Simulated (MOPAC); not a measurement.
# CH6N2OSi (SMILES NC(=O)N[SiH3]): AM1 (COSMO ε = 40, solvent radius 2 angstrom, surface segments 32)

We compute a geometry optimisation of CH6N2OSi. The job is set up through an ASE script.

The calculation is run with MOPAC 23.2.5.

4 further runs of the same task are left out: 2 that didn't finish, 2 set aside as unsound or not needed.

## (1) The molecule

CH6N2OSi has 11 atoms, charge 0, and is taken as a singlet. SMILES: `NC(=O)N[SiH3]`. Geometry: relaxed at GFN2-xTB. This is one conformer, not always the lowest. The run starts from this shape.

Bond lengths: N1–C2 1.364 Å, C2–O3 1.218 Å, C2–N4 1.353 Å, N4–Si5 1.752 Å, N1–H6 1.005 Å, N1–H7 1.004 Å, N4–H8 1.005 Å, Si5–H9 1.457 Å, Si5–H10 1.456 Å, Si5–H11 1.468 Å. Some angles: N1–C2–O3 122.9°, N1–C2–N4 117.7°, O3–C2–N4 119.4°, C2–N4–Si5 112.8°, C2–N1–H6 117.1°, C2–N1–H7 121.1°, C2–N4–H8 120.0°, Si5–N4–H8 127.2°, N4–Si5–H9 108.8°, N4–Si5–H10 109.7°.

## (2) A geometry optimisation at AM1 (COSMO ε = 40, solvent radius 2 angstrom, surface segments 32)

mol.xyz

```xyz
11

N     -1.217160     1.523430    -0.748560
C     -0.319660     0.806220    -0.013190
O      0.312250     1.286780     0.909920
N     -0.107780    -0.483370    -0.361540
Si     1.109630    -1.262470     0.629470
H     -1.457630     2.439420    -0.410960
H     -1.870410     1.065740    -1.358910
H     -0.602810    -0.881560    -1.140770
H      0.637310    -1.306910     2.006730
H      2.387270    -0.585100     0.458580
H      1.128990    -2.602180     0.029230
```

job.py

```python
from ase.calculators.mopac import MOPAC
from ase.optimize import BFGS
from ase.io import read

atoms = read("mol.xyz")
calc = MOPAC(label="job", method="AM1", task="1SCF GRADIENTS RSOLV=2.0 EPS=40 SCFCRT=1D-9 NSPA=32 AUX(PRECISION=9) THREADS=1")
atoms.calc = calc
opt = BFGS(atoms, trajectory="opt.traj")
done = opt.run(fmax=0.05, steps=80)
print("converged:", done)
epot = atoms.get_potential_energy()
print("energy / eV: %.6f" % epot)
print("forces (eV/A):")
for sym, f in zip(atoms.get_chemical_symbols(), atoms.get_forces()):
    print(f"{sym:2s} {f[0]:10.5f} {f[1]:10.5f} {f[2]:10.5f}")
homo, lumo = calc.get_homo_lumo_levels()
print(f"HOMO {homo:.3f} eV, LUMO {lumo:.3f} eV, gap {lumo - homo:.3f} eV")
print("final positions (A):")
for atom in atoms:
    print(f"{atom.symbol:2s} {atom.x:11.6f} {atom.y:11.6f} {atom.z:11.6f}")
```

On the command line:

```bash
$ export ASE_MOPAC_COMMAND="mopac PREFIX.mop > /dev/null 2>&1"
$ python job.py
```

The log of the run:

```text
Step          Energy          fmax
BFGS:    0        -2.427904        5.989351
BFGS:    1        -2.379502        6.240568
BFGS:    2        -2.690423        1.348905
BFGS:    3        -2.712779        0.849552
BFGS:    4        -2.724046        0.431132
BFGS:    5        -2.747387        0.422375
BFGS:    6        -2.767305        0.697135
BFGS:    7        -2.777014        0.344528
BFGS:    8        -2.782212        0.185542
BFGS:    9        -2.786382        0.238747
BFGS:   10        -2.793689        0.315971
BFGS:   11        -2.797088        0.212786
BFGS:   12        -2.798989        0.113039
BFGS:   13        -2.799917        0.113500
BFGS:   14        -2.799761        0.083206
BFGS:   15        -2.800018        0.064546
BFGS:   16        -2.800246        0.059592
BFGS:   17        -2.795665        0.089956
BFGS:   18        -2.796211        0.121778
BFGS:   19        -2.794864        0.105296
BFGS:   20        -2.796055        0.072496
BFGS:   21        -2.796209        0.035484
converged: True
energy / eV: -2.796209
forces (eV/A):
N     0.00445   -0.00521    0.00302
C    -0.01822   -0.00385    0.03021
O    -0.00598   -0.00418   -0.01184
N     0.00960    0.00662   -0.00090
Si    0.00251   -0.02006   -0.00450
H     0.00646   -0.00081   -0.00836
H     0.00602    0.00058   -0.00757
H    -0.01379    0.02332   -0.00270
H     0.00710    0.01846    0.00610
H    -0.01030    0.01493    0.00346
H     0.01214   -0.02980   -0.00693
HOMO -10.318 eV, LUMO 1.179 eV, gap 11.497 eV
final positions (A):
N    -1.288263    1.583863   -0.730985
C    -0.379313    0.792666   -0.075851
O     0.321239    1.249441    0.893890
N    -0.119056   -0.526765   -0.401540
Si    1.085907   -1.264190    0.597911
H    -1.463538    2.490146   -0.368692
H    -1.893044    1.213190   -1.422817
H    -0.611794   -0.951974   -1.145765
H     0.706622   -1.320256    2.010133
H     2.397325   -0.621069    0.506417
H     1.243916   -2.645052    0.137299
```

The calculator wrote job.mop:

```
AM1 1SCF GRADIENTS RSOLV=2.0 EPS=40 SCFCRT=1D-9 NSPA=32 AUX(PRECISION=9) THREADS=1 DISP RELSCF=0.0001 
Title: ASE calculation

 N  -1.2882632109470216 1 1.5838629513660365 1 -0.7309845099876046 1
 C  -0.3793130235124297 1 0.7926659007154814 1 -0.07585072831929854 1
 O  0.32123913890575007 1 1.2494406954910386 1 0.8938901898637508 1
 N  -0.11905565329921913 1 -0.5267648162629244 1 -0.40154032371517495 1
 Si 1.0859067972848382 1 -1.2641904013707996 1 0.5979114355001535 1
 H  -1.4635378008077753 1 2.490146233921191 1 -0.36869241679674886 1
 H  -1.8930444308978973 1 1.213189781441389 1 -1.4228171995391623 1
 H  -0.6117942012941188 1 -0.9519735962247078 1 -1.1457652879962206 1
 H  0.706621636967661 1 -1.3202556287241536 1 2.010132775144978 1
 H  2.3973245458427113 1 -0.6210692170159494 1 0.5064170868416115 1
 H  1.2439161780210584 1 -2.6450518819227744 1 0.13729897689947346 1
```

Wall time 1.2 s (1 thread of Intel Xeon 6975P-C (Granite Rapids), shared host).

The path in brief:

```csv
step,energy from the first frame kept (eV),largest force (eV/Å)
0,0.0000,5.9894
1,0.0484,6.2406
2,-0.2625,1.3489
3,-0.2849,0.8496
4,-0.2961,0.4311
5,-0.3195,0.4224
6,-0.3394,0.6971
7,-0.3491,0.3445
8,-0.3543,0.1855
9,-0.3585,0.2387
10,-0.3658,0.3160
11,-0.3692,0.2128
12,-0.3711,0.1130
13,-0.3720,0.1135
14,-0.3719,0.0832
15,-0.3721,0.0645
16,-0.3723,0.0596
17,-0.3678,0.0900
18,-0.3683,0.1218
19,-0.3670,0.1053
20,-0.3682,0.0725
21,-0.3683,0.0355
```

After the run. Bond lengths: N1–C2 1.372 Å, C2–O3 1.281 Å, C2–N4 1.384 Å, N4–Si5 1.731 Å, N1–H6 0.992 Å, N1–H7 0.991 Å, N4–H8 0.989 Å, Si5–H9 1.463 Å, Si5–H10 1.463 Å, Si5–H11 1.464 Å. Some angles: N1–C2–O3 121.2°, N1–C2–N4 124.2°, O3–C2–N4 114.5°, C2–N4–Si5 113.7°, C2–N1–H6 118.0°, C2–N1–H7 121.5°, C2–N4–H8 119.6°, Si5–N4–H8 126.8°, N4–Si5–H9 113.2°, N4–Si5–H10 113.6°.

## (3) Results

Level: AM1 (COSMO ε = 40, solvent radius 2 angstrom, surface segments 32).

| quantity | value |
| --- | --- |
| total energy at the end | -37.85036 Eh |
| dipole moment | 5.84 D |
| HOMO energy | -10.32 eV |
| LUMO energy | 1.18 eV |
| HOMO–LUMO gap | 11.50 eV |
| heat of formation | -64.5 kcal/mol |

In words: At the final geometry: Bond lengths: N1–C2 1.372 Å, C2–O3 1.281 Å, C2–N4 1.384 Å, N4–Si5 1.731 Å, N1–H6 0.992 Å, N1–H7 0.991 Å, N4–H8 0.989 Å, Si5–H9 1.463 Å, Si5–H10 1.463 Å, Si5–H11 1.464 Å. Some angles: N1–C2–O3 121.2°, N1–C2–N4 124.2°, O3–C2–N4 114.5°, C2–N4–Si5 113.7°, C2–N1–H6 118.0°, C2–N1–H7 121.5°, C2–N4–H8 119.6°, Si5–N4–H8 126.8°, N4–Si5–H9 113.2°, N4–Si5–H10 113.6°. The optimisation took 21 steps and changed the energy by -0.368 eV.
